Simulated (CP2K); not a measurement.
# PBE/DZVP-MOLOPT-SR-GTH (core potential) run of Si2H4OF2 (SMILES O[SiH](F)[SiH2]F)

What is the energy change on altering one bond length of Si2H4OF2 at PBE/DZVP-MOLOPT-SR-GTH (core potential)? 

The results are computed with CP2K 2026.2.

1 further run of the same task is left out (set aside as unsound or not needed).

### Step 1. The molecule

Si2H4OF2 has 9 atoms, charge 0, and is taken as a singlet. As SMILES, `O[SiH](F)[SiH2]F`. The coordinates come from a PBE0-D4/def2-TZVP relaxation. This is one conformer, not always the lowest.

Bond lengths: O1–Si2 1.634 Å, Si2–F3 1.601 Å, Si2–Si4 2.358 Å, Si4–F5 1.612 Å, O1–H6 0.959 Å, Si2–H7 1.480 Å, Si4–H8 1.485 Å, Si4–H9 1.487 Å. Some angles: O1–Si2–F3 110.8°, O1–Si2–Si4 109.5°, F3–Si2–Si4 107.8°, Si2–Si4–F5 106.0°, O1–Si2–H7 106.2°, F3–Si2–H7 107.1°, Si4–Si2–H7 115.4°, Si2–O1–H6 118.4°, Si2–Si4–H8 114.0°, Si2–Si4–H9 111.6°.

### Step 2. A single-point energy at PBE/DZVP-MOLOPT-SR-GTH (core potential)

molecule.xyz

```xyz
9

O      0.844300     1.766700    -0.485000
Si     0.969400     0.137800    -0.453100
F      0.986700    -0.459700    -1.938500
Si    -0.894000    -0.772400     0.668300
F     -2.133900     0.202600     0.333800
H     -0.014200     2.154900    -0.665100
H      2.284600    -0.163900     0.153800
H     -1.253000    -2.143900     0.226600
H     -0.701500    -0.768300     2.142300
```

job.inp

```
&FORCE_EVAL
    METHOD Quickstep
    &DFT
        BASIS_SET_FILE_NAME BASIS_MOLOPT
        POTENTIAL_FILE_NAME GTH_POTENTIALS
        ! Quickstep
        &QS
            METHOD GPW
            EPS_DEFAULT 1.0E-10
        &END
        &MGRID
            CUTOFF 400
            REL_CUTOFF 50
            NGRIDS 4
        &END
        &POISSON
            PERIODIC NONE
            POISSON_SOLVER MULTIPOLE
        &END
        &SCF
            SCF_GUESS ATOMIC
            EPS_SCF 1.0E-06
            MAX_SCF 100
            ADDED_MOS 10
            &DIAGONALIZATION
                ALGORITHM STANDARD
            &END
            &MIXING
                METHOD BROYDEN_MIXING
                ALPHA 0.3
                NBUFFER 8
            &END
        &END
        ! functional
        &XC
            &XC_FUNCTIONAL PBE
            &END
        &END
        ! extra output
        &PRINT
            &MOMENTS
                PERIODIC F
                REFERENCE COM
                MAX_MOMENT 1
            &END
            &MO ON
                ENERGIES T
                OCCUPATION_NUMBERS T
                NDIGITS 6
                &EACH
                    QS_SCF 0
                &END
                ADD_LAST NUMERIC
            &END
            &HIRSHFELD OFF
            &END
        &END
    &END
    ! atoms, cell and kinds
    &SUBSYS
        ! box in angstrom
        &CELL
            ABC 11.4 11.3 11.1
            PERIODIC NONE
        &END
        &TOPOLOGY
            COORD_FILE_NAME molecule.xyz
            COORD_FILE_FORMAT XYZ
            &CENTER_COORDINATES
            &END
        &END
        &KIND O
            BASIS_SET DZVP-MOLOPT-SR-GTH-q6
            POTENTIAL GTH-PBE-q6
        &END
        &KIND Si
            BASIS_SET DZVP-MOLOPT-SR-GTH-q4
            POTENTIAL GTH-PBE-q4
        &END
        &KIND F
            BASIS_SET DZVP-MOLOPT-SR-GTH-q7
            POTENTIAL GTH-PBE-q7
        &END
        &KIND H
            BASIS_SET DZVP-MOLOPT-SR-GTH-q1
            POTENTIAL GTH-PBE-q1
        &END
    &END
&END

&GLOBAL
    PROJECT job
    RUN_TYPE ENERGY
    PRINT_LEVEL MEDIUM
&END
```

Started as:

```bash
OMP_NUM_THREADS=1 cp2k.psmp job.inp > job.out
```

What it wrote:

```text
CP2K| version string:                                       CP2K version 2026.2
[...]
 GLOBAL| Method name                                                        CP2K
[...]
 GLOBAL| Run type                                                         ENERGY
[...]
 DFT| Spin restricted Kohn-Sham (RKS) calculation                            RKS
 DFT| Multiplicity                                                             1
[...]
 DFT| Charge                                                                   0
[...]
 FUNCTIONAL| PBE:
 QS| Method:                                                                 GPW
[...]
 QS| Density cutoff [a.u.]:                                                200.0
[...]
 QS| Relative density cutoff [a.u.]:                                        25.0
[...]
                             - Atoms:                                          9
[...]
                             - Spherical basis functions:                     85
[...]
 Number of electrons:                                                         32
[...]
     1 NoMix/Diag. 0.30E+00    1.5     1.16195782       -74.2438908538 -7.42E+01
[...]
    19 Broy./Diag. 0.30E+00    2.4     0.00000096       -74.8599660215 -5.39E-07
  *** SCF run converged in    19 steps ***
[...]
  Overlap energy of the core charge distribution:               0.00000007716503
  Self energy of the core charge distribution:               -196.30895321548417
  Core Hamiltonian energy:                                     54.85118766036916
  Hartree energy:                                              83.36920292499651
  Exchange-correlation energy:                                -16.77140346859496
  Total energy:                                               -74.85996602154842
[...]
                     Mulliken Population Analysis
 #  Atom  Element  Kind  Atomic population                           Net charge
       1     O        1          6.341936                             -0.341936
       2     Si       2          3.521701                              0.478299
       3     F        3          7.312271                             -0.312271
       4     Si       2          3.821854                              0.178146
       5     F        3          7.333939                             -0.333939
       6     H        4          0.840762                              0.159238
       7     H        4          0.944067                              0.055933
       8     H        4          0.941508                              0.058492
       9     H        4          0.941961                              0.058039
 # Total charge                             32.000000                 -0.000000
[...]
  Dipole moment [Debye]
    X= -0.1282501E+00 Y= -0.3200366E+00 Z=  0.1070214E+01  Total=      1.1243792
 ENERGY| Total FORCE_EVAL ( QS ) energy [hartree]            -74.859966021548416
[...]
```

It took 40 s on 1 thread of Arm Neoverse V2, shared host; peak memory 1.8 GiB.

### Step 3. The distorted shape at the same level

molecule.xyz

```xyz
9

O      0.647016     1.811956    -0.576037
Si     0.772116     0.183056    -0.544137
F      0.789416    -0.414444    -2.029537
Si    -1.091284    -0.727144     0.577263
F     -2.331184     0.247856     0.242763
H     -0.211484     2.200156    -0.756137
H      2.284600    -0.163900     0.153800
H     -1.450284    -2.098644     0.135563
H     -0.898784    -0.723044     2.051263
```

job.inp

```
&GLOBAL
  PROJECT_NAME job
  RUN_TYPE ENERGY
  PRINT_LEVEL MEDIUM
&END GLOBAL

&FORCE_EVAL
  METHOD QS
  &DFT
    BASIS_SET_FILE_NAME BASIS_MOLOPT
    POTENTIAL_FILE_NAME GTH_POTENTIALS
    &QS
      METHOD GPW
      EPS_DEFAULT 1.0E-10
    &END QS
    # real-space grids
    &MGRID
      CUTOFF 400
      REL_CUTOFF 50
      NGRIDS 4
    &END MGRID
    &POISSON
      PERIODIC NONE
      POISSON_SOLVER MULTIPOLE
    &END POISSON
    &SCF
      SCF_GUESS ATOMIC
      EPS_SCF 1.0E-06
      MAX_SCF 30
      &OT
        MINIMIZER DIIS
        PRECONDITIONER FULL_ALL
      &END OT
      &OUTER_SCF
        EPS_SCF 1.0E-06
        MAX_SCF 5
      &END OUTER_SCF
    &END SCF
    &XC
      &XC_FUNCTIONAL PBE
      &END XC_FUNCTIONAL
    &END XC
    &PRINT
      &MOMENTS
        PERIODIC F
        REFERENCE COM
        MAX_MOMENT 1
      &END MOMENTS
      &MO_CUBES
        NLUMO 1
        NHOMO -1
        WRITE_CUBE F
      &END MO_CUBES
      &HIRSHFELD OFF
      &END HIRSHFELD
    &END PRINT
  &END DFT
  # atoms, cell and kinds
  &SUBSYS
    &CELL
      ABC 11.6 11.3 11.1
      PERIODIC NONE
    &END CELL
    &TOPOLOGY
      COORD_FILE_NAME molecule.xyz
      COORD_FILE_FORMAT XYZ
      &CENTER_COORDINATES
      &END CENTER_COORDINATES
    &END TOPOLOGY
    &KIND O
      BASIS_SET DZVP-MOLOPT-SR-GTH-q6
      POTENTIAL GTH-PBE-q6
    &END KIND
    &KIND Si
      BASIS_SET DZVP-MOLOPT-SR-GTH-q4
      POTENTIAL GTH-PBE-q4
    &END KIND
    &KIND F
      BASIS_SET DZVP-MOLOPT-SR-GTH-q7
      POTENTIAL GTH-PBE-q7
    &END KIND
    &KIND H
      BASIS_SET DZVP-MOLOPT-SR-GTH-q1
      POTENTIAL GTH-PBE-q1
    &END KIND
  &END SUBSYS
&END FORCE_EVAL
```

Started as:

```bash
OMP_NUM_THREADS=1 cp2k.psmp job.inp > job.out
```

What it wrote, shortened:

```text
CP2K| version string:                                       CP2K version 2026.2
[...]
 GLOBAL| Method name                                                        CP2K
[...]
 GLOBAL| Run type                                                         ENERGY
[...]
 DFT| Spin restricted Kohn-Sham (RKS) calculation                            RKS
 DFT| Multiplicity                                                             1
[...]
 DFT| Charge                                                                   0
[...]
 FUNCTIONAL| PBE:
 QS| Method:                                                                 GPW
[...]
 QS| Density cutoff [a.u.]:                                                200.0
[...]
 QS| Relative density cutoff [a.u.]:                                        25.0
[...]
                             - Atoms:                                          9
[...]
                             - Spherical basis functions:                     85
[...]
 Number of electrons:                                                         32
[...]
     1 OT DIIS     0.15E+00    1.6     0.21007913       -70.7129479500 -7.07E+01
[...]
     6 OT DIIS     0.15E+00    1.7     0.00000050       -74.8470364634 -3.59E-10
  *** SCF run converged in     6 steps ***
[...]
  Overlap energy of the core charge distribution:               0.00000006682044
  Self energy of the core charge distribution:               -196.30895321548417
  Core Hamiltonian energy:                                     54.75111440426956
  Hartree energy:                                              83.44193655734557
  Exchange-correlation energy:                                -16.73113427632299
  Total energy:                                               -74.84703646337158
[...]
                     Mulliken Population Analysis
 #  Atom  Element  Kind  Atomic population                           Net charge
       1     O        1          6.336801                             -0.336801
       2     Si       2          3.601839                              0.398161
       3     F        3          7.305535                             -0.305535
       4     Si       2          3.810353                              0.189647
[...]
  Dipole moment [Debye]
    X= -0.3031145E+00 Y= -0.3130246E+00 Z=  0.1046801E+01  Total=      1.1338674
[...]
 HOMO - LUMO gap [eV] :    5.031605
 ENERGY| Total FORCE_EVAL ( QS ) energy [hartree]            -74.847036463371580
[...]
```

Wall time 63 s (1 thread of Arm Neoverse V2, shared host); peak memory 1 GiB.

### Step 4. Outcome

At PBE/DZVP-MOLOPT-SR-GTH (core potential):

| quantity | value |
| --- | --- |
| first shape: total energy | -74.85997 Eh |
| first shape: dipole moment | 1.12 D |
| first shape: HOMO energy | -6.99 eV |
| first shape: LUMO energy | -1.89 eV |
| first shape: HOMO–LUMO gap | 5.10 eV |
| distorted shape: total energy | -74.84704 Eh |
| distorted shape: dipole moment | 1.13 D |
| distorted shape: HOMO energy | -6.94 eV |
| distorted shape: LUMO energy | -1.90 eV |
| distorted shape: HOMO–LUMO gap | 5.03 eV |
| energy change with the Si2–H7 bond stretched from 1.480 to 1.702 Å | 0.352 eV |

What this shows: With the Si2–H7 bond stretched from 1.480 to 1.702 Å the energy rises by 0.35 eV (8.1 kcal/mol). The first shape isn't relaxed at this level, so the change isn't measured from a minimum.
